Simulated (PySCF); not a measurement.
# CCSDT/STO-6G run of NBrO (nitrosyl bromide)

Aim: the vertical singlet–triplet gap of NBrO (nitrosyl bromide) at CCSDT/STO-6G, from 2 runs. Input form: a Python script.

The results are computed with PySCF 2.14.0.

12 further runs of the same task are left out: 5 that didn't finish, 7 set aside as unsound or not needed.

### 1 The structure to begin with

NBrO: 3 atoms, total charge 0, spin state singlet. As SMILES, `O=NBr`. The coordinates come from a GFN2-xTB relaxation.

Bond lengths: O1–N2 1.157 Å, N2–Br3 1.983 Å. Angles: O1–N2–Br3 116.9°.

### 2 A single-point energy at CCSDT/STO-6G

calc.py

```python
# nitrosyl bromide
from pyscf import gto, scf, cc

mol = gto.M(
    atom=[
    ('O', (0.940720, -0.638530, 0.448830)),
    ('N', (-0.074760, -0.582070, -0.103500)),
    ('Br', (-0.865960, 1.220600, -0.345330)),
],
    max_memory=1860,
    basis='sto-6g',
    verbose=4,
)

mf = scf.RHF(mol)
mf.conv_tol = 1e-10
mf.kernel()
if not mf.converged:
    mf = mf.newton().run(mf.mo_coeff, mf.mo_occ)

mycc = cc.CCSDT(mf, frozen=11)
mycc.kernel()
e_final = mycc.e_tot
print('Final energy', e_final)
```

Run with:

```sh
$ OMP_NUM_THREADS=1 python calc.py
```

The log of the run:

```text
PySCF version 2.14.0

[INPUT] num. atoms = 3
[INPUT] num. electrons = 50
[INPUT] charge = 0
[INPUT] spin (= nelec alpha-beta = 2S) = 0
[INPUT] symmetry False subgroup None
[INPUT] Mole.unit = angstrom
[INPUT] Symbol           X                Y                Z      unit          X                Y                Z       unit  Magmom
[INPUT]  1 O      0.940720000000  -0.638530000000   0.448830000000 AA    1.777703159901  -1.206646822319   0.848165776489 Bohr   0.0
[INPUT]  2 N     -0.074760000000  -0.582070000000  -0.103500000000 AA   -0.141275925072  -1.099952885326  -0.195586653892 Bohr   0.0
[INPUT]  3 Br    -0.865960000000   1.220600000000  -0.345330000000 AA   -1.636427234828   2.306599707644  -0.652579122596 Bohr   0.0

nuclear repulsion = 145.618835898506
number of shells = 14
number of NR pGTOs = 168
number of NR cGTOs = 28
basis = sto-6g
ecp = {}

******** <class 'pyscf.scf.hf.RHF'> ********
method = RHF
initial guess = minao
damping factor = 0
level_shift factor = 0
DIIS = <class 'pyscf.scf.diis.CDIIS'>
diis_start_cycle = 1
diis_space = 8
diis_damp = 0
SCF conv_tol = 1e-10
SCF conv_tol_grad = None
SCF max_cycles = 50
direct_scf = True
direct_scf_tol = 1e-13
Set gradient conv threshold to 1e-05
Initial guess from minao.
init E= -2685.5154721328
  HOMO = -0.386316593793095  LUMO = -0.101099071835691  gap/eV = 7.76116
cycle= 1 E= -2688.1984476695  delta_E= -2.68  |g|= 0.457  |ddm|= 2.77
  HOMO = -0.216656439431936  LUMO = -0.0107683689885684  gap/eV = 5.60250
cycle= 2 E= -2688.32301179268  delta_E= -0.125  |g|= 0.268  |ddm|= 1.58
  HOMO = -0.289941717602539  LUMO = 0.12447584307859  gap/eV = 11.27688
cycle= 3 E= -2688.35315442489  delta_E= -0.0301  |g|= 0.0608  |ddm|= 0.416
  HOMO = -0.308067835699857  LUMO = 0.170223495022567  gap/eV = 13.01497
cycle= 4 E= -2688.35823567303  delta_E= -0.00508  |g|= 0.0345  |ddm|= 0.236
  HOMO = -0.314254528963101  LUMO = 0.171593987100213  gap/eV = 13.22061
cycle= 5 E= -2688.35978701003  delta_E= -0.00155  |g|= 0.00958  |ddm|= 0.167
  HOMO = -0.312204184236131  LUMO = 0.173354473186648  gap/eV = 13.21272
cycle= 6 E= -2688.35991457742  delta_E= -0.000128  |g|= 0.00322  |ddm|= 0.0479
  HOMO = -0.312697504617238  LUMO = 0.174309500085644  gap/eV = 13.25214
cycle= 7 E= -2688.35992194085  delta_E= -7.36e-06  |g|= 0.00116  |ddm|= 0.00846
  HOMO = -0.312639665077932  LUMO = 0.174089107867963  gap/eV = 13.24456
cycle= 8 E= -2688.3599231237  delta_E= -1.18e-06  |g|= 0.000106  |ddm|= 0.00442
  HOMO = -0.312640328237951  LUMO = 0.174072046435841  gap/eV = 13.24412
cycle= 9 E= -2688.35992313793  delta_E= -1.42e-08  |g|= 3.2e-05  |ddm|= 0.000536
  HOMO = -0.31265181029749  LUMO = 0.17407479569709  gap/eV = 13.24451
cycle= 10 E= -2688.35992313902  delta_E= -1.09e-09  |g|= 5.69e-06  |ddm|= 0.000132
  HOMO = -0.312650611531836  LUMO = 0.174072903801119  gap/eV = 13.24442
cycle= 11 E= -2688.35992313907  delta_E= -4.73e-11  |g|= 1.42e-06  |ddm|= 3.24e-05
  HOMO = -0.312650810126827  LUMO = 0.174072645855378  gap/eV = 13.24442
Extra cycle  E= -2688.35992313907  delta_E= -1.36e-12  |g|= 6.72e-07  |ddm|= 4.15e-06
converged SCF energy = -2688.35992313907

******** <class 'pyscf.cc.rccsdt.RCCSDT'> ********
RCCSDT nocc = 14, nmo = 17
Allocating only the i<=j<=k part of the T3 amplitude in memory
frozen orbitals 11
max_cycle = 50
conv_tol = 1e-07
conv_tol_normt = 1e-06
diis with the T3 amplitude
diis_space = 6
diis_start_cycle = 0
diis_start_energy_diff = 1e+09
einsum_backend: numpy
_make_eris_incore_RCCSDT
blksize  8    blksize_oovv  4    blksize_oooo  4    blksize_vvvv  1

WARN: A large `blksize` is being used, which may cause large memory consumption
      for storing contraction intermediates. If memory is sufficient, consider using
      `pyscf.cc.rccsdt_highm.RCCSDT` instead.

Approximate memory usage estimate
    T3 memory                 118 KB
    R3 memory                 118 KB
    Symmetrized T3 memory    11.1 KB
    ERIs memory               653 KB
    T1-ERIs memory            653 KB
    Intermediates memory      653 KB
    Block workspace          60.8 KB
    T3 einsum buffer         60.8 KB
Init t2, MP2 energy = -2688.504913105219  E_corr(MP2) -0.144989966148
Init E_corr(RCCSDT) = -0.144989966148045
cycle =  1  E_corr(RCCSDT) = -0.150711794611  dE = -5.721828462789e-03  norm(d tamps) = 8.52208876e-02
cycle =  2  E_corr(RCCSDT) = -0.166334067204  dE = -1.562227259346e-02  norm(d tamps) = 5.54236053e-02
cycle =  3  E_corr(RCCSDT) = -0.165600597525  dE =  7.334696789840e-04  norm(d tamps) = 3.20532729e-02
cycle =  4  E_corr(RCCSDT) = -0.171420161632  dE = -5.819564106354e-03  norm(d tamps) = 1.63957278e-02
cycle =  5  E_corr(RCCSDT) = -0.171816926416  dE = -3.967647841787e-04  norm(d tamps) = 6.13317321e-03
cycle =  6  E_corr(RCCSDT) = -0.171831369384  dE = -1.444296803266e-05  norm(d tamps) = 4.38395244e-03
cycle =  7  E_corr(RCCSDT) = -0.171941052907  dE = -1.096835230948e-04  norm(d tamps) = 2.08264898e-03
cycle =  8  E_corr(RCCSDT) = -0.171984577795  dE = -4.352488753290e-05  norm(d tamps) = 1.07730056e-03
cycle =  9  E_corr(RCCSDT) = -0.172015455587  dE = -3.087779210523e-05  norm(d tamps) = 5.45953873e-04
cycle = 10  E_corr(RCCSDT) = -0.172023834773  dE = -8.379186461571e-06  norm(d tamps) = 1.79645691e-04
cycle = 11  E_corr(RCCSDT) = -0.172023033810  dE =  8.009625715732e-07  norm(d tamps) = 1.02691931e-04
cycle = 12  E_corr(RCCSDT) = -0.172028806241  dE = -5.772430532652e-06  norm(d tamps) = 5.60387450e-05
cycle = 13  E_corr(RCCSDT) = -0.172029598560  dE = -7.923187919368e-07  norm(d tamps) = 1.80397340e-05
cycle = 14  E_corr(RCCSDT) = -0.172030200959  dE = -6.023988915471e-07  norm(d tamps) = 1.00063480e-05
cycle = 15  E_corr(RCCSDT) = -0.172030666960  dE = -4.660015039959e-07  norm(d tamps) = 4.73509614e-06
cycle = 16  E_corr(RCCSDT) = -0.172030677258  dE = -1.029739504776e-08  norm(d tamps) = 2.42515741e-06
cycle = 17  E_corr(RCCSDT) = -0.172030657252  dE =  2.000557555726e-08  norm(d tamps) = 1.21385192e-06
cycle = 18  E_corr(RCCSDT) = -0.172030646509  dE =  1.074314429084e-08  norm(d tamps) = 4.34867239e-07
RCCSDT converged
E(RCCSDT) = -2688.53195378558   E_corr = -0.1720306465088918
E_corr(same-spin) = -0.0288799653424796
E_corr(oppo-spin) = -0.143150681166412
Final energy -2688.53195378558
```

Run time: 4.5 s. Hardware: 1 thread of AMD EPYC 7R43 (Zen 3), shared host; peak memory 0.11 GiB.

### 3 The triplet, same level

calc.py

```python
from pyscf import gto, cc

system = gto.M(
    atom='''
O      1.777703    -1.206647     0.848166
N     -0.141276    -1.099953    -0.195587
Br    -1.636427     2.306600    -0.652579
''',
    spin=2,
    unit='bohr',
    basis='sto-6g',
    verbose=3,
    max_memory=1860,
)

mf = system.UHF()
mf.conv_tol = 1e-10
mf.kernel()
if not mf.converged:
    mf = mf.newton().run(mf.mo_coeff, mf.mo_occ)

mycc = cc.CCSDT(mf, frozen=11)
mycc.kernel()
e_final = mycc.e_tot
print('E(%s) = %.9f' % ('CCSDT', e_final))
```

Run with:

```sh
$ OMP_NUM_THREADS=1 python calc.py
```

The log of the run:

```text
WARN: HOMO -0.10109911092295 >= LUMO -0.386316636046528

converged SCF energy = -2688.34710756336  <S^2> = 2.0917334  2S+1 = 3.0605447
_make_eris_incore_UCCSDT

WARN: A large `blksize_v_aaa` is being used, which may cause large memory consumption
      for storing contraction intermediates. If memory is sufficient, consider using
      `pyscf.cc.uccsdt_highm.UCCSDT` instead.

WARN: A large `blksize_v_aab` is being used, which may cause large memory consumption
      for storing contraction intermediates. If memory is sufficient, consider using
      `pyscf.cc.uccsdt_highm.UCCSDT` instead.

UCCSDT converged
E(UCCSDT) = -2688.468287282304   E_corr = -0.1211797189471559
E_corr(same-spin) = -0.0353730643769925
E_corr(oppo-spin) = -0.0858066545701634
E(CCSDT) = -2688.468287282
```

Wall time 4.5 s (1 thread of AMD EPYC 7R43 (Zen 3), shared host); peak memory 0.12 GiB.

### 4 Results

At CCSDT/STO-6G, 11 core orbitals frozen:

| quantity | value |
| --- | --- |
| singlet: total energy | -2688.53195 Eh |
| singlet: dipole moment (Hartree–Fock density) | 0.82 D |
| singlet: HOMO energy (Hartree–Fock orbitals) | -8.51 eV |
| singlet: LUMO energy (Hartree–Fock orbitals) | 4.74 eV |
| singlet: HOMO–LUMO gap (Hartree–Fock orbitals) | 13.24 eV |
| singlet: correlation energy (11 core orbitals frozen) | -172.0 mEh |
| singlet: T1 diagnostic | 0.018 |
| triplet: total energy | -2688.46829 Eh |
| triplet: dipole moment (Hartree–Fock density) | 0.39 D |
| triplet: HOMO energy (Hartree–Fock orbitals) (highest over α and β) | -8.64 eV |
| triplet: LUMO energy (Hartree–Fock orbitals) (lowest over α and β) | 3.19 eV |
| triplet: correlation energy (11 core orbitals frozen) | -121.2 mEh |
| triplet: ⟨S²⟩ of the reference determinant | 2.092 |
| triplet: T1 diagnostic | 0.028 |
| vertical energy of the triplet above the singlet | 1.732 eV |

What this shows: At this shape the triplet lies 1.73 eV (40 kcal/mol) above the singlet. In a minimal basis such a difference can be off by several eV, whatever the method.
